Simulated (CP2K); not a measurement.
**SiH2Br2 (dibromosilane) at B3LYP/6-31G(d) (spherical functions)**

Aim: the vertical singlet–triplet gap of SiH2Br2 (dibromosilane) at B3LYP/6-31G* (spherical functions), from 2 runs. 

Program for the calculation: CP2K 2026.2.

2 further runs of the same task are left out: 2 that didn't finish.

## 1. Starting point

SiH2Br2 has 5 atoms, charge 0, and is taken as a singlet. As SMILES, `Br[SiH2]Br`. The coordinates come from a PBE0-D4/def2-TZVP relaxation.

Bond lengths: Br1–Si2 2.207 Å, Si2–Br3 2.207 Å, Si2–H4 1.476 Å, Si2–H5 1.476 Å. Angles: Br1–Si2–Br3 110.8°, Br1–Si2–H4 108.4°, Br1–Si2–H5 108.4°, Br3–Si2–H4 108.4°, Br3–Si2–H5 108.4°, H4–Si2–H5 112.5°.

## 2. The energy at B3LYP/6-31G(d) (spherical functions)

File molecule.inp:

```
&GLOBAL
    PROJECT_NAME molecule
    RUN_TYPE ENERGY
    PRINT_LEVEL MEDIUM
&END GLOBAL

&FORCE_EVAL
    METHOD Quickstep
    &DFT
        BASIS_SET_FILE_NAME ./6_31gs.basis
        POTENTIAL_FILE_NAME POTENTIAL
        CHARGE 0
        MULTIPLICITY 1
        &QS
            METHOD GAPW
            EPS_DEFAULT 1.0E-10
        &END QS
        &MGRID
            CUTOFF 280
            REL_CUTOFF 50
            NGRIDS 4
        &END MGRID
        &POISSON
            PERIODIC NONE
            POISSON_SOLVER MULTIPOLE
        &END POISSON
        &SCF
            SCF_GUESS ATOMIC
            EPS_SCF 1.0E-07
            MAX_SCF 150
            ADDED_MOS 3
            &DIAGONALIZATION
                ALGORITHM STANDARD
            &END DIAGONALIZATION
            &MIXING
                METHOD DIRECT_P_MIXING
                ALPHA 0.4
            &END MIXING
        &END SCF
        &XC
            &XC_FUNCTIONAL
                &HYB_GGA_XC_B3LYP
                &END HYB_GGA_XC_B3LYP
            &END XC_FUNCTIONAL
            &HF
                FRACTION 0.2
                &SCREENING
                    EPS_SCHWARZ 1.0E-10
                    SCREEN_ON_INITIAL_P F
                &END SCREENING
                &INTERACTION_POTENTIAL
                    POTENTIAL_TYPE COULOMB
                &END INTERACTION_POTENTIAL
                &MEMORY
                    MAX_MEMORY 1050
                &END MEMORY
            &END HF
        &END XC
        &PRINT
            &MOMENTS
                PERIODIC F
                REFERENCE COM
                MAX_MOMENT 1
            &END MOMENTS
            &MO ON
                ENERGIES T
                OCCUPATION_NUMBERS T
                NDIGITS 6
                &EACH
                    QS_SCF 0
                &END EACH
                ADD_LAST NUMERIC
            &END MO
            &LOWDIN ON
            &END LOWDIN
            &HIRSHFELD OFF
            &END HIRSHFELD
        &END PRINT
    &END DFT
    &SUBSYS
        &CELL
            ABC [angstrom] 9.8 10.1 9.4
            PERIODIC NONE
        &END CELL
        &COORD
            Br    -1.672690    -1.239290     0.362310
            Si     0.158230    -0.046290     0.054680
            Br    -0.295570     1.814160    -1.042010
            H      1.103430    -0.843230    -0.751710
            H      0.706590     0.314640     1.376730
        &END COORD
        &TOPOLOGY
            &CENTER_COORDINATES
            &END CENTER_COORDINATES
        &END TOPOLOGY
        &KIND Br
            BASIS_SET 6-31Gs
            POTENTIAL ALL
            LEBEDEV_GRID 194
            RADIAL_GRID 100
        &END KIND
        &KIND Si
            BASIS_SET 6-31Gs
            POTENTIAL ALL
            LEBEDEV_GRID 194
            RADIAL_GRID 100
        &END KIND
        &KIND H
            BASIS_SET 6-31Gs
            POTENTIAL ALL
            LEBEDEV_GRID 194
            RADIAL_GRID 100
        &END KIND
    &END SUBSYS
&END FORCE_EVAL
```

The run is started by

```console
$ OMP_NUM_THREADS=1 cp2k.psmp -i molecule.inp -o molecule.out
```

Standard output:

```text
CP2K| version string:                                       CP2K version 2026.2
[...]
 GLOBAL| Method name                                                        CP2K
[...]
 GLOBAL| Run type                                                         ENERGY
[...]
 DFT| Spin restricted Kohn-Sham (RKS) calculation                            RKS
 DFT| Multiplicity                                                             1
[...]
 DFT| Charge                                                                   0
[...]
 FUNCTIONAL| HYB_GGA_XC_B3LYP:
[...]
 QS| Method:                                                                GAPW
[...]
 QS| Density cutoff [a.u.]:                                                140.0
[...]
 QS| Relative density cutoff [a.u.]:                                        25.0
[...]
                             - Atoms:                                          5
[...]
                             - Spherical basis functions:                     86
[...]
 Number of electrons:                                                         86
[...]
     1 P_Mix/Diag. 0.40E+00   11.7     0.37439085     -5438.8253362464 -5.44E+03
[...]
    13 DIIS/Diag.  0.43E-07    1.7     0.00000004     -5438.5284521906 -9.09E-13
  *** SCF run converged in    13 steps ***
[...]
  Overlap energy of the core charge distribution:               0.00000016866302
  Self energy of the core charge distribution:              -1510.74583485446942
  Core Hamiltonian energy:                                  -4310.42694315030440
  Hartree energy:                                             231.43916872595346
  Exchange-correlation energy:                                -22.18005008863524
  Hartree-Fock Exchange energy:                               -40.04914125340787
[...]
                     Mulliken Population Analysis
 #  Atom  Element  Kind  Atomic population                           Net charge
       1     Br       1         35.201203                             -0.201203
       2     Si       2         13.543346                              0.456654
       3     Br       1         35.200148                             -0.200148
       4     H        3          1.028161                             -0.028161
       5     H        3          1.027142                             -0.027142
 # Total charge                             86.000000                  0.000000
[...]
  Dipole moment [Debye]
    X=  0.1316611E+01 Y= -0.3734031E+00 Z=  0.4598213E+00  Total=      1.4437211
 ENERGY| Total FORCE_EVAL ( QS ) energy [hartree]          -5438.528452190614189
[...]
```

Run time: 33 s. Hardware: 1 thread of Arm Neoverse V1, shared host; peak memory 0.58 GiB.

## 3. The triplet at the same level

File gas.inp:

```
&GLOBAL
    PROJECT gas
    RUN_TYPE ENERGY
    PRINT_LEVEL MEDIUM
&END

&FORCE_EVAL
    METHOD QS
    &DFT
        BASIS_SET_FILE_NAME ./6_31gs.basis
        POTENTIAL_FILE_NAME POTENTIAL
        CHARGE 0
        MULTIPLICITY 3
        UKS T
        &QS
            METHOD GAPW
            EPS_DEFAULT 1.0E-10
        &END
        &MGRID
            CUTOFF 280
            REL_CUTOFF 50
            NGRIDS 4
        &END
        &POISSON
            PERIODIC NONE
            POISSON_SOLVER MULTIPOLE
        &END
        &SCF
            SCF_GUESS ATOMIC
            EPS_SCF 1.0E-06
            MAX_SCF 50
            &OT ON
                MINIMIZER DIIS
                PRECONDITIONER FULL_ALL
            &END
            &OUTER_SCF
                EPS_SCF 1.0E-06
                MAX_SCF 5
            &END
        &END
        &XC
            &XC_FUNCTIONAL
                &HYB_GGA_XC_B3LYP
                &END
            &END
            &HF
                FRACTION 0.2
                &SCREENING
                    EPS_SCHWARZ 1.0E-10
                    SCREEN_ON_INITIAL_P F
                &END
                &INTERACTION_POTENTIAL
                    POTENTIAL_TYPE COULOMB
                &END
                &MEMORY
                    MAX_MEMORY 1050
                &END
            &END
        &END
        &PRINT
            &MOMENTS
                PERIODIC F
                REFERENCE COM
                MAX_MOMENT 1
            &END
            &MO_CUBES
                NLUMO 5
                NHOMO -1
                WRITE_CUBE F
            &END
            &LOWDIN ON
            &END
            &HIRSHFELD OFF
            &END
        &END
    &END
    &SUBSYS
        &CELL
            ABC [angstrom] 9.8 10.1 9.4
            PERIODIC NONE
        &END
        &COORD
            Br    -1.672690    -1.239290     0.362310
            Si     0.158230    -0.046290     0.054680
            Br    -0.295570     1.814160    -1.042010
            H      1.103430    -0.843230    -0.751710
            H      0.706590     0.314640     1.376730
        &END
        &TOPOLOGY
            &CENTER_COORDINATES
            &END
        &END
        &KIND Br
            BASIS_SET 6-31Gs
            POTENTIAL ALL
            LEBEDEV_GRID 194
            RADIAL_GRID 100
        &END
        &KIND Si
            BASIS_SET 6-31Gs
            POTENTIAL ALL
            LEBEDEV_GRID 194
            RADIAL_GRID 100
        &END
        &KIND H
            BASIS_SET 6-31Gs
            POTENTIAL ALL
            LEBEDEV_GRID 194
            RADIAL_GRID 100
        &END
    &END
&END
```

The run is started by

```console
$ OMP_NUM_THREADS=1 cp2k.psmp -i gas.inp -o gas.out
```

Standard output:

```text
CP2K| version string:                                       CP2K version 2026.2
[...]
 GLOBAL| Method name                                                        CP2K
[...]
 GLOBAL| Run type                                                         ENERGY
[...]
 DFT| Spin unrestricted (spin-polarized) Kohn-Sham calculation               UKS
 DFT| Multiplicity                                                             3
[...]
 DFT| Charge                                                                   0
[...]
 FUNCTIONAL| HYB_GGA_XC_B3LYP:
[...]
 QS| Method:                                                                GAPW
[...]
 QS| Density cutoff [a.u.]:                                                140.0
[...]
 QS| Relative density cutoff [a.u.]:                                        25.0
[...]
                             - Atoms:                                          5
[...]
                             - Spherical basis functions:                     86
[...]
 Number of electrons:                                                         44
[...]
     1 OT DIIS     0.15E+00   13.1     0.24057896     -5350.2644029996 -5.35E+03
[...]
    38 OT DIIS     0.15E+00    3.2     0.00000090     -5438.3034238585 -4.59E-09
  *** SCF run converged in    38 steps ***
[...]
  Overlap energy of the core charge distribution:               0.00000016866302
  Self energy of the core charge distribution:              -1510.74583485446942
  Core Hamiltonian energy:                                  -4310.23445195366730
  Hartree energy:                                             231.31510037633092
  Exchange-correlation energy:                                -22.17548438971709
  Hartree-Fock Exchange energy:                               -40.03487930501917
[...]
                     Mulliken Population Analysis
 #  Atom  Element  Kind  Atomic population (alpha,beta) Net charge  Spin moment
       1     Br       1        17.755967    17.211319     0.032714     0.544648
       2     Si       2         7.437165     6.620040    -0.057205     0.817124
       3     Br       1        17.755818    17.213359     0.030822     0.542459
       4     H        3         0.525644     0.477602    -0.003246     0.048042
       5     H        3         0.525406     0.477679    -0.003086     0.047727
 # Total charge and spin       44.000000    42.000000    -0.000000     2.000000
[...]
  Dipole moment [Debye]
    X=  0.3442161E+00 Y= -0.1124468E+00 Z=  0.1346261E+00  Total=      0.3863330
[...]
 HOMO - LUMO gap [eV] :    1.271466
 ENERGY| Total FORCE_EVAL ( QS ) energy [hartree]          -5438.303423858502356
[...]
```

It took 4.8 min on 1 thread of Arm Neoverse V1, shared host; peak memory 0.7 GiB.

## 4. Outcome

At B3LYP/6-31G* (spherical functions):

| quantity | value |
| --- | --- |
| singlet: total energy | -5438.52845 Eh |
| singlet: dipole moment | 1.44 D |
| singlet: HOMO energy | -8.28 eV |
| singlet: LUMO energy | -0.81 eV |
| singlet: HOMO–LUMO gap | 7.46 eV |
| triplet: total energy | -5438.30342 Eh |
| triplet: dipole moment | 0.39 D |
| triplet: HOMO energy (highest over α and β) | -2.31 eV |
| triplet: ⟨S²⟩ | 2.003 |
| vertical energy of the triplet above the singlet | 6.123 eV |

What this shows: At this shape the triplet lies 6.12 eV (591 kJ/mol) above the singlet.
